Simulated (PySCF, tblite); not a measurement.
# C₇H₁₀OSSi: geometry, infrared bands and NMR shifts

Wanted: the infrared bands and NMR shifts of C₇H₁₀OSSi (`C#CC[C@@H]1C[SiH2]C=C[S@]1=O`), by calculation.

Computed with tblite 0.8.0 and PySCF 2.14.0, with density-fitted response routines of our own, on a single molecule in the gas phase. Atoms are numbered from 0 throughout.

### Step 1. Starting geometry

20 atoms, charge 0, multiplicity 1; geometry from: force field or distance geometry start.

Bonds of the start (Å): C0–C1 1.22, C1–C2 1.46, C2–C3 1.55, C3–C4 1.56, C4–Si5 1.88, Si5–C6 1.83, C6–C7 1.34, C7–S8 1.80, S8–O9 1.50, S8–C3 1.84, C0–H10 1.06, C2–H11 1.10, C2–H12 1.09, C3–H13 1.09, C4–H14 1.09, C4–H15 1.09, Si5–H16 1.49, Si5–H17 1.48, C6–H18 1.09, C7–H19 1.09.

### Step 2. Geometry optimisation with GFN2-xTB

Job settings and geometry (Å):

```
{"job": {"kind": "relax", "xc": "GFN2-xTB", "basis": "xTB"}, "charge": 0, "multiplicity": 1}
C      3.687700     0.122100     0.982900
C      2.834500    -0.029000     0.130300
C      1.824300    -0.230100    -0.898600
C      0.402500     0.113900    -0.399300
C     -0.072500    -0.905700     0.682200
Si    -1.741600    -0.453800     1.420400
C     -2.591100     0.577200     0.163500
C     -2.195900     0.815900    -1.090300
S     -0.749800     0.052200    -1.835600
O     -0.285100     1.055400    -2.842500
H      4.426100     0.266200     1.726100
H      2.067500     0.411600    -1.752900
H      1.849100    -1.258400    -1.259200
H      0.396600     1.132700    -0.004700
H      0.647800    -0.962100     1.497300
H     -0.150100    -1.904900     0.246900
H     -1.538600     0.354900     2.654800
H     -2.521100    -1.677700     1.734000
H     -3.492100     1.056800     0.545100
H     -2.803200     1.473600    -1.703600
```

On the command line:

```console
$ OMP_NUM_THREADS=1 python probes_run.py task.json out
```

The driver reads the jobs from task.json and runs them one after another.

**Question.** This job is followed by: GFN2-xTB harmonic vibrations, gas phase; GIAO PBE0/pcSseg-1 NMR shielding, non-relativistic, gas phase. What will the session give for the following? strongest single infrared mode (GFN2-xTB); zero-point energy (GFN2-xTB); 13C shifts against TMS (PBE0/pcSseg-1); 1H shifts against TMS (PBE0/pcSseg-1); 29Si shifts against TMS (PBE0/pcSseg-1); 33S shifts against CS2 (PBE0/pcSseg-1); 17O shifts against H2O (PBE0/pcSseg-1).

The runs gave:

| quantity | value |
| --- | --- |
| strongest single infrared mode (GFN2-xTB) | 2243 cm⁻¹, 331 km/mol |
| zero-point energy (GFN2-xTB) | 90.2 kcal/mol |
| 13C shifts against TMS (PBE0/pcSseg-1) | 182.1, 131.8, 86.8, 77.5, 72.4, 24.1, 7.1 ppm |
| 1H shifts against TMS (PBE0/pcSseg-1) | 7.97, 6.62, 4.38, 4.34, 3.60, 2.53, 1.90, 1.87, 1.52, 0.43 ppm |
| 29Si shifts against TMS (PBE0/pcSseg-1) | -60.5 ppm |
| 33S shifts against CS2 (PBE0/pcSseg-1) | 347 ppm |
| 17O shifts against H2O (PBE0/pcSseg-1) | 42.7 ppm |

What this shows: Over 114 steps the energy fell by 0.244 eV; of the close pairs, C3–C4 changed most, 1.560 to 1.513 Å. All 54 modes are real, so the xTB geometry is a minimum. The strongest single mode, at 2243 cm⁻¹, moves mainly H17. GFN2-xTB is a fitted tight-binding method: band positions and strengths are rough. Its intensities can rank the bands wrongly.

Wall-clock, with 20 atoms in the input: PBE0/pcSseg-1 NMR shielding in PySCF, 66 s, on one thread of Arm Neoverse V1. The hosts were shared with other jobs.
